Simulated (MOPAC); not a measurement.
**CH4ClFGeSi (SMILES F[CH]1[SiH2][GeH]1[Cl]): AM1**

Aim: the adiabatic ionisation energy of CH4ClFGeSi at AM1, from 2 runs. 

Program for the calculation: MOPAC 23.2.5.

3 further runs of the same task are left out: 2 that didn't finish, 1 set aside as unsound or not needed.

**1. The system as given**

The species is CH4ClFGeSi (9 atoms), meant as a singlet with charge 0. As SMILES, `F[CH]1[SiH2][GeH]1[Cl]`. All atoms were displaced at random from a relaxed shape. The run starts from this shape.

Bond lengths: F1–C2 1.346 Å, C2–Si3 1.920 Å, C2–Ge4 2.017 Å, Si3–Ge4 2.332 Å, Ge4–Cl5 2.161 Å, C2–H6 1.086 Å, Si3–H7 1.457 Å, Si3–H8 1.504 Å, Ge4–H9 1.512 Å. Some angles: F1–C2–Si3 124.9°, F1–C2–Ge4 127.2°, Si3–C2–Ge4 72.6°, C2–Si3–Ge4 55.6°, C2–Ge4–Si3 51.8°, C2–Ge4–Cl5 112.9°, Si3–Ge4–Cl5 125.3°, F1–C2–H6 113.5°, Si3–C2–H6 108.4°, Ge4–C2–H6 103.1°.

**2. A geometry optimisation at AM1**

Contents of calc.mop:

```
am1 disp cycles=300 gnorm=0.01 precise ef mullik threads=1 aux(precision=6)
AM1 optimise

F     -0.010626 +1    -0.084919 +1     2.227369 +1
C      0.154290 +1     0.334914 +1     0.959141 +1
Si     1.103661 +1    -0.630654 +1    -0.402246 +1
Ge    -1.113448 +1     0.067781 +1    -0.587291 +1
Cl    -1.765586 +1     1.928871 +1    -1.470341 +1
H      0.418172 +1     1.385645 +1     0.882442 +1
H      1.146080 +1    -2.069078 +1    -0.175136 +1
H      2.391421 +1    -0.099716 +1    -0.969224 +1
H     -2.261714 +1    -0.911045 +1    -0.491134 +1
```

Run with:

```console
$ mopac calc.mop
```

calc.out:

```text
MOPAC v23.2.5
AM1 CALCULATION RESULTS
[...]
 *  GNORM      - EXIT WHEN GRADIENT NORM DROPS BELOW 0.010
[...]
           Empirical Formula: C H4 F Si Ge Cl  =     9 atoms
      MOLECULAR POINT GROUP   :   C1
[...]
 CYCLE:     1 TIME:   0.008 TIME LEFT:  2.00D  GRAD.:    65.911 HEAT: -50.53441
[...]
 CYCLE:    46 TIME:   0.008 TIME LEFT:  2.00D  GRAD.:     0.009 HEAT: -58.03867
[...]
     SCF FIELD WAS ACHIEVED
[...]
                              SUM =        -58.03867 KCAL/MOL = FINAL HEAT OF FORMATION
          TOTAL ENERGY            =      -1208.22305 EV
          ELECTRONIC ENERGY       =      -3066.20859 EV
          CORE-CORE REPULSION     =       1857.98554 EV
          COSMO AREA              =        147.94 SQUARE ANGSTROMS
          COSMO VOLUME            =        147.59 CUBIC ANGSTROMS
          GRADIENT NORM           =          0.00942          =       0.00314 PER ATOM
          IONIZATION POTENTIAL    =          9.482047 EV
          HOMO LUMO ENERGIES (EV) =         -9.482 -2.067
          NO. OF FILLED LEVELS    =         15
          MOLECULAR WEIGHT        =        171.1695         POINT GROUP:  C1
[...]
                             CARTESIAN COORDINATES
   1    F       -0.000336014    -0.198188102     2.146431815
   2    C        0.228068044     0.338605432     0.927917404
   3   Si        1.103329285    -0.590874006    -0.329182874
   4   Ge       -1.199204125     0.061294528    -0.565626820
   5   Cl       -1.639391933     1.902469338    -1.526308005
   6    H        0.377516352     1.440566132     1.004011693
   7    H        1.426214732    -1.984423821    -0.072278427
   8    H        2.034201875     0.136725909    -1.176366391
   9    H       -2.462254018    -0.806393301    -0.286839713
           Empirical Formula: C H4 F Si Ge Cl  =     9 atoms
      MOLECULAR POINT GROUP   :   C1
[...]
              NET ATOMIC CHARGES AND DIPOLE CONTRIBUTIONS
  ATOM NO.   TYPE          CHARGE      No. of ELECS.   s-Pop       p-Pop
    1          F          -0.105027        7.1050     1.91164     5.19339
    2          C          -0.250864        4.2509     1.29618     2.95469
    3         Si           0.763646        3.2364     0.84686     2.38949
    4         Ge          -0.160397        4.1604     0.86775     3.29265
    5         Cl          -0.223685        7.2237     1.98119     5.24250
    6          H           0.134737        0.8653     0.86526
    7          H          -0.118550        1.1186     1.11855
    8          H          -0.118813        1.1188     1.11881
    9          H           0.078954        0.9210     0.92105
 DIPOLE           X         Y         Z       TOTAL
 POINT-CHG.     3.795    -2.888    -0.079     4.770
 HYBRID        -0.600     1.192     0.707     1.510
 SUM            3.195    -1.696     0.628     3.671
[...]
 * JOB ENDED NORMALLY *
[...]
```

Run time: 0.24 s. Hardware: 1 thread of Arm Neoverse N1, shared host.

Steps, from the record of the run:

| step | energy from the first frame kept (eV) | largest force (eV/Å) |
| --- | --- | --- |
| 0 | 0.0000 | 1.5489 |
| 2 | -0.1918 | 1.6066 |
| 4 | -0.2423 | 0.4010 |
| 6 | -0.2623 | 0.1828 |
| 8 | -0.2781 | 0.3349 |
| 10 | -0.2892 | 0.1466 |
| 12 | -0.2953 | 0.1466 |
| 14 | -0.3041 | 0.1782 |
| 16 | -0.3104 | 0.0949 |
| 18 | -0.3152 | 0.1141 |
| 20 | -0.3198 | 0.0900 |
| 22 | -0.3212 | 0.0607 |
| 24 | -0.3230 | 0.0779 |
| 26 | -0.3242 | 0.0486 |
| 28 | -0.3247 | 0.0451 |
| 30 | -0.3253 | 0.0384 |
| 32 | -0.3254 | 0.0053 |
| 34 | -0.3254 | 0.0049 |
| 36 | -0.3254 | 0.0022 |
| 38 | -0.3254 | 0.0013 |
| 40 | -0.3254 | 0.0016 |
| 42 | -0.3254 | 0.0010 |
| 44 | -0.3254 | 0.0004 |
| 45 | -0.3254 | 0.0003 |

After the run. Bond lengths: F1–C2 1.351 Å, C2–Si3 1.792 Å, C2–Ge4 2.084 Å, Si3–Ge4 2.405 Å, Ge4–Cl5 2.123 Å, C2–H6 1.115 Å, Si3–H7 1.453 Å, Si3–H8 1.454 Å, Ge4–H9 1.558 Å. Some angles: F1–C2–Si3 120.6°, F1–C2–Ge4 118.5°, Si3–C2–Ge4 76.3°, C2–Si3–Ge4 57.4°, C2–Ge4–Si3 46.4°, C2–Ge4–Cl5 110.5°, Si3–Ge4–Cl5 118.6°, F1–C2–H6 110.7°, Si3–C2–H6 119.7°, Ge4–C2–H6 105.8°.

**3. The doublet cation: a geometry optimisation at AM1**

Contents of ch4clfgesi.mop:

```
DOUBLET DISP UHF GNORM=0.05 CHARGE=1 CYCLES=300 AM1 AUX(PRECISION=6) THREADS=1
CH4ClFGeSi

F     -0.000336 +1    -0.198188 +1     2.146432 +1
C      0.228068 +1     0.338605 +1     0.927917 +1
Si     1.103329 +1    -0.590874 +1    -0.329183 +1
Ge    -1.199204 +1     0.061295 +1    -0.565627 +1
Cl    -1.639392 +1     1.902469 +1    -1.526308 +1
H      0.377516 +1     1.440566 +1     1.004012 +1
H      1.426215 +1    -1.984424 +1    -0.072278 +1
H      2.034202 +1     0.136726 +1    -1.176366 +1
H     -2.462254 +1    -0.806393 +1    -0.286840 +1
```

Run with:

```console
$ mopac ch4clfgesi.mop
```

ch4clfgesi.out, shortened:

```text
MOPAC v23.2.5
AM1 CALCULATION RESULTS
[...]
 *  GNORM      - EXIT WHEN GRADIENT NORM DROPS BELOW 0.050
[...]
           Empirical Formula: C H4 F Si Ge Cl  =     9 atoms
      MOLECULAR POINT GROUP   :   C1
[...]
 CYCLE:     1 TIME:   0.016 TIME LEFT:  2.00D  GRAD.:    89.661 HEAT:  154.2945
[...]
 CYCLE:    87 TIME:   0.008 TIME LEFT:  2.00D  GRAD.:     0.038 HEAT:  140.1510
[...]
     SCF FIELD WAS ACHIEVED
[...]
                              SUM =        140.15104 KCAL/MOL = FINAL HEAT OF FORMATION
          TOTAL ENERGY            =      -1199.62873 EV
          ELECTRONIC ENERGY       =      -3052.60785 EV
          CORE-CORE REPULSION     =       1852.97912 EV
          COSMO AREA              =        153.22 SQUARE ANGSTROMS
          COSMO VOLUME            =        155.59 CUBIC ANGSTROMS
          GRADIENT NORM           =          0.03769          =       0.01256 PER ATOM
          IONIZATION POTENTIAL    =         13.666819 EV
          ALPHA SOMO LUMO (EV)    =        -13.667 -7.741
          BETA  SOMO LUMO (EV)    =        -15.620 -7.708
          NO. OF ALPHA ELECTRONS  =         15
          NO. OF BETA  ELECTRONS  =         14
          MOLECULAR WEIGHT        =        171.1695         POINT GROUP:  C1
[...]
                             CARTESIAN COORDINATES
[...]
              NET ATOMIC CHARGES AND DIPOLE CONTRIBUTIONS
  ATOM NO.   TYPE          CHARGE      No. of ELECS.   s-Pop       p-Pop
    1          F          -0.100687        7.1007     1.92136     5.17932
    2          C          -0.627295        4.6273     1.32139     3.30591
    3         Si           1.396147        2.6039     0.91009     1.69376
    4         Ge           0.611925        3.3881     0.94677     2.44130
    5         Cl          -0.223793        7.2238     1.98236     5.24143
    6          H           0.188804        0.8112     0.81120
    7          H          -0.126452        1.1265     1.12645
    8          H          -0.142914        1.1429     1.14291
    9          H           0.024264        0.9757     0.97574
 DIPOLE           X         Y         Z       TOTAL
 POINT-CHG.     7.067    -3.904    -0.383     8.083
 HYBRID         0.172     1.159     1.229     1.698
 SUM            7.240    -2.744     0.846     7.788
[...]
                    (S**2)  =    0.757899
[...]
 * JOB ENDED NORMALLY *
[...]
```

It took 0.42 s on 1 thread of Arm Neoverse N1, shared host.

The path in brief:

| step | energy from the first frame kept (eV) | largest force (eV/Å) |
| --- | --- | --- |
| 0 | 0.0000 | 2.8611 |
| 4 | -0.3629 | 1.0492 |
| 8 | -0.4913 | 0.4270 |
| 12 | -0.5137 | 0.3934 |
| 16 | -0.5548 | 0.3262 |
| 20 | -0.5891 | 0.1294 |
| 24 | -0.6011 | 0.1161 |
| 28 | -0.6043 | 0.0218 |
| 32 | -0.6047 | 0.0173 |
| 36 | -0.6049 | 0.0138 |
| 40 | -0.6054 | 0.0523 |
| 44 | -0.6069 | 0.0332 |
| 48 | -0.6081 | 0.0364 |
| 52 | -0.6087 | 0.0278 |
| 56 | -0.6097 | 0.0563 |
| 60 | -0.6125 | 0.0643 |
| 64 | -0.6127 | 0.0718 |
| 68 | -0.6129 | 0.0122 |
| 72 | -0.6133 | 0.0263 |
| 76 | -0.6133 | 0.0021 |
| 80 | -0.6133 | 0.0016 |
| 84 | -0.6133 | 0.0014 |
| 86 | -0.6133 | 0.0011 |

After the run. Bond lengths: F1–C2 1.380 Å, C2–Si3 1.723 Å, C2–Ge4 2.094 Å, Ge4–Cl5 2.093 Å, C2–H6 1.135 Å, Si3–H7 1.441 Å, Si3–H8 1.440 Å, Ge4–H9 1.560 Å. Some angles: F1–C2–Si3 113.9°, F1–C2–Ge4 108.5°, Si3–C2–Ge4 115.4°, C2–Ge4–Cl5 105.2°, F1–C2–H6 108.7°, Si3–C2–H6 114.3°, Ge4–C2–H6 94.2°, C2–Si3–H7 121.2°, C2–Si3–H8 119.1°, C2–Ge4–H9 122.4°.

**4. What came out**

Level: AM1.

```
                                                               quantity           value
                                    run 1, AM1: total energy at the end    -44.40138 Eh
                                              run 1, AM1: dipole moment          3.67 D
                                                run 1, AM1: HOMO energy        -9.48 eV
                                                run 1, AM1: LUMO energy        -2.07 eV
                                              run 1, AM1: HOMO–LUMO gap         7.41 eV
                                          run 1, AM1: heat of formation  -58.0 kcal/mol
                                doublet cation: total energy at the end    -44.08554 Eh
                             doublet cation: HOMO energy (over α and β)       -13.67 eV
                             doublet cation: LUMO energy (over α and β)        -7.74 eV
                                      doublet cation: heat of formation  140.2 kcal/mol
                                                   doublet cation: ⟨S²⟩           0.758
adiabatic ionisation energy (to the doublet cation, no zero-point term)        8.594 eV
```

The adiabatic ionisation energy (to the doublet cation, no zero-point term) is 8.59 eV (198 kcal/mol). The second species lost a bond as it relaxed, so this leads to another structure. The optimisation (run 1, AM1) took 45 steps and changed the energy by -0.325 eV. The optimisation (doublet cation) took 86 steps and changed the energy by -0.613 eV.
